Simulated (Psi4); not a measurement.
# UMP3/def2-SVPD run of C2H2Br (SMILES C=[C]Br)

What is the vertical doublet–quartet gap of C2H2Br at UMP3/def2-SVPD? 

The results are computed with Psi4 1.11.

2 further runs of the same task are left out: 2 set aside as unsound or not needed.

### Step 1. The structure to begin with

C2H2Br has 5 atoms, charge 0, and is taken as a doublet. SMILES: `C=[C]Br`. The shape is that of a GFN2-xTB optimisation.

Bond lengths: C1–C2 1.297 Å, C2–Br3 1.827 Å, C1–H4 1.088 Å, C1–H5 1.079 Å. Angles: C1–C2–Br3 136.8°, C2–C1–H4 124.6°, C2–C1–H5 120.2°, H4–C1–H5 115.1°.

### Step 2. A single-point energy at UMP3/def2-SVPD

The input, job.json:

```json
{
 "schema_name": "qcschema_input",
 "schema_version": 1,
 "molecule": {
  "schema_name": "qcschema_molecule",
  "schema_version": 2,
  "symbols": ["C", "C", "Br", "H", "H"],
  "geometry": [1.06521972, -0.28389356, -0.29468389, -1.28718695, -0.67771248, 0.27306543, -4.02396391, 1.24525393, 1.12642795, 1.95503506, 1.56807584, -0.37008396, 2.29089608, -1.85174263, -0.73470662],
  "molecular_charge": 0,
  "molecular_multiplicity": 2,
  "fix_symmetry": "c1",
  "fix_com": true,
  "fix_orientation": true
 },
 "driver": "energy",
 "model": {
  "method": "mp3",
  "basis": "def2-SVPD"
 },
 "keywords": {
  "reference": "uhf",
  "puream": true,
  "e_convergence": 1e-09,
  "d_convergence": 1e-08,
  "scf_type": "pk",
  "num_frozen_docc": 11,
  "maxiter": 200,
  "mp_type": "conv"
 }
}
```

The run is started by

```bash
psi4 --qcschema job.json -n 1 --memory 1600MB
```

stdout:

```text
[...]
  Running in c1 symmetry.
[...]
  Nuclear repulsion =  133.368934022244588
[...]
  Multiplicity = 2
[...]
  Nalpha       = 25
  Nbeta        = 24
[...]
    Number of basis functions: 97
[...]
   @UHF iter   1: -2648.63425495514321   -1.97965e+00   1.09751e-02 ADIIS/DIIS
[...]
   @UHF iter  19: -2648.85757537118025   -1.81899e-12   3.81190e-09 DIIS
[...]
   @S^2 Observed:                9.489232293E-01
[...]
    Orbital Energies [Eh]
    ---------------------
    Alpha Occupied:
       1A   -490.001465     2A    -65.168389     3A    -58.540654
       4A    -58.539066     5A    -58.539041     6A    -11.320318
       7A    -11.248915     8A     -9.859748     9A     -7.476265
      10A     -7.467778    11A     -7.467262    12A     -3.219143
      13A     -3.215147    14A     -3.214691    15A     -3.204952
      16A     -3.204947    17A     -1.123571    18A     -0.999709
      19A     -0.758387    20A     -0.643367    21A     -0.617448
      22A     -0.514090    23A     -0.479016    24A     -0.386962
      25A     -0.379756
    Alpha Virtual:
[...]
  @UHF Final Energy: -2648.85757537118025
   => Energetics <=
    Nuclear Repulsion Energy =            133.3689340222445878
    One-Electron Energy =               -3949.9187076509156213
    Two-Electron Energy =                1167.6921982574908725
    Total Energy =                      -2648.8575753711802463
  UHF NO Occupations:
  HONO-2 :   23  A 1.9968507
  HONO-1 :   24  A 1.9048784
[...]
 Multipole Moments:
 ------------------------------------------------------------------------------------
     Multipole            Electronic (a.u.)      Nuclear  (a.u.)        Total (a.u.)
 ------------------------------------------------------------------------------------
 L = 1.  Multiply by 2.5417464519 to convert [e a0] to [Debye]
 Dipole X            :        138.3925406         -137.9246091            0.4679315
 Dipole Y            :        -37.5092471           37.5305845            0.0213374
 Dipole Z            :        -38.3079445           38.1904769           -0.1174676
 Magnitude           :                                                    0.4829222
[...]
	SCS-MP2 Total Energy (a.u.)        : -2649.30609013975300
	SOS-MP2 Total Energy (a.u.)        : -2649.29432927821199
[...]
	SOS-PI-MP2 Total Energy (a.u.)     : -2649.32792573259940
[...]
	MP2 Total Energy (a.u.)            : -2649.32961186283546
[...]
	SCS-MP3 Total Energy (a.u.)        : -2649.31058868449372
[...]
	MP3 Total Energy (a.u.)            : -2649.34760604179792
[...]
```

The result, in JSON:

```text
{
 "driver": "energy",
 "model": {
  "method": "mp3",
  "basis": "def2-SVPD"
 },
 "success": true,
 "return_result": -2649.347606041798,
 "properties": {
  "calcinfo_nbasis": 97,
  "calcinfo_nmo": 97,
  "calcinfo_nalpha": 25,
  "calcinfo_nbeta": 24,
  "calcinfo_natom": 5,
  "nuclear_repulsion_energy": 133.3689340222446,
  "return_energy": -2649.347606041798,
  "scf_one_electron_energy": -3949.9187076509156,
  "scf_two_electron_energy": 1167.6921982574909,
  "scf_dipole_moment": [0.46793149908592113, 0.021337406641968926, -0.11746760670880008],
  "scf_total_energy": -2648.8575753711802,
  "scf_iterations": 19,
  "mp2_same_spin_correlation_energy": -0.13607194778435697,
  "mp2_opposite_spin_correlation_energy": -0.3359645438707045,
  "mp2_singles_energy": 0.0,
  "mp2_doubles_energy": -0.47203649165506145,
  "mp2_correlation_energy": -0.4720364916552171,
  "mp2_total_energy": -2649.3296118628355
 }
}
```

Wall time 18 s (1 thread of Intel Xeon 6975P-C (Granite Rapids), shared host); peak memory 0.72 GiB.

### Step 3. The quartet, same level

The input, run.py:

```python
import psi4

psi4.set_memory('1600 MB')
psi4.set_num_threads(1)
psi4.core.set_output_file('c2h2br.out', False)

geom = psi4.geometry("""
0 4
C      1.06521972    -0.28389356    -0.29468389
C     -1.28718695    -0.67771248     0.27306543
Br    -4.02396391     1.24525393     1.12642795
H      1.95503506     1.56807584    -0.37008396
H      2.29089608    -1.85174263    -0.73470662
units bohr
symmetry c1
""")

psi4.set_options({
    'reference': 'uhf',
    'puream': True,
    'e_convergence': 1e-09,
    'd_convergence': 1e-08,
    'scf_type': 'pk',
    'num_frozen_docc': 11,
    'maxiter': 200,
    'mp_type': 'conv',
})

energy_value, wavefunction = psi4.energy('mp3/def2-SVPD', return_wfn=True)
print('E =', round(energy_value, 9))
```

The run is started by

```bash
python run.py
```

c2h2br.out:

```text
[...]
  Running in c1 symmetry.
[...]
  Nuclear repulsion =  133.368934022244588
[...]
  Multiplicity = 4
[...]
  Nalpha       = 26
  Nbeta        = 23
[...]
    Number of basis functions: 97
[...]
   @UHF iter   1: -2648.50489136654960   -1.85028e+00   1.05638e-02 DIIS/ADIIS
[...]
   @UHF iter  16: -2648.73249067075767    9.09495e-13   4.55227e-09 DIIS
[...]
   @S^2 Observed:                3.781866354E+00
[...]
    Orbital Energies [Eh]
    ---------------------
    Alpha Occupied:
       1A   -490.000915     2A    -65.167559     3A    -58.539445
       4A    -58.538665     5A    -58.538213     6A    -11.305381
       7A    -11.258632     8A     -9.858715     9A     -7.473909
      10A     -7.467472    11A     -7.466767    12A     -3.217474
      13A     -3.214112    14A     -3.213437    15A     -3.204616
      16A     -3.204614    17A     -1.156449    18A     -1.030088
      19A     -0.790898    20A     -0.658571    21A     -0.626204
      22A     -0.606189    23A     -0.479373    24A     -0.441810
      25A     -0.389265    26A     -0.260902
    Alpha Virtual:
[...]
  @UHF Final Energy: -2648.73249067075767
   => Energetics <=
    Nuclear Repulsion Energy =            133.3689340222445878
    One-Electron Energy =               -3949.7588291218698942
    Two-Electron Energy =                1167.6574044288674941
    Total Energy =                      -2648.7324906707581249
  UHF NO Occupations:
  HONO-2 :   24  A 1.0000000
  HONO-1 :   25  A 1.0000000
[...]
 Multipole Moments:
 ------------------------------------------------------------------------------------
     Multipole            Electronic (a.u.)      Nuclear  (a.u.)        Total (a.u.)
 ------------------------------------------------------------------------------------
 L = 1.  Multiply by 2.5417464519 to convert [e a0] to [Debye]
 Dipole X            :         -9.1628630            9.6110085            0.4481455
 Dipole Y            :          2.7822857           -2.8372928           -0.0550071
 Dipole Z            :          2.5607269           -2.6792674           -0.1185405
 Magnitude           :                                                    0.4668105
[...]
	SCS-MP2 Total Energy (a.u.)        : -2649.14601838802810
	SOS-MP2 Total Energy (a.u.)        : -2649.13372276242626
[...]
	SOS-PI-MP2 Total Energy (a.u.)     : -2649.16458676947741
[...]
	MP2 Total Energy (a.u.)            : -2649.17060963923177
[...]
	SCS-MP3 Total Energy (a.u.)        : -2649.15148878495847
[...]
	MP3 Total Energy (a.u.)            : -2649.19249122695282
[...]
```

Standard output:

```text
E = -2649.192491227
```

Run time: 17 s. Hardware: 1 thread of Intel Xeon 6975P-C (Granite Rapids), shared host; peak memory 0.72 GiB.

### Step 4. Results

At UMP3/def2-SVPD, 11 core orbitals frozen:

| quantity | value |
| --- | --- |
| doublet: total energy | -2649.34761 Eh |
| doublet: HOMO energy (Hartree–Fock orbitals) (highest over α and β) | -10.33 eV |
| doublet: LUMO energy (Hartree–Fock orbitals) (lowest over α and β) | 1.89 eV |
| doublet: correlation energy (11 core orbitals frozen) | -490.0 mEh |
| doublet: ⟨S²⟩ of the reference determinant | 0.949 |
| quartet: total energy | -2649.19249 Eh |
| quartet: HOMO energy (Hartree–Fock orbitals) (highest over α and β) | -7.10 eV |
| quartet: LUMO energy (Hartree–Fock orbitals) (lowest over α and β) | 0.51 eV |
| quartet: correlation energy (11 core orbitals frozen) | -460.0 mEh |
| quartet: ⟨S²⟩ of the reference determinant | 3.782 |
| vertical energy of the quartet above the doublet | 4.221 eV |

In words: At this shape the quartet lies 4.22 eV (407 kJ/mol) above the doublet. ⟨S²⟩ (doublet) is 0.95 where a pure doublet has 0.75: the reference is spin-contaminated.
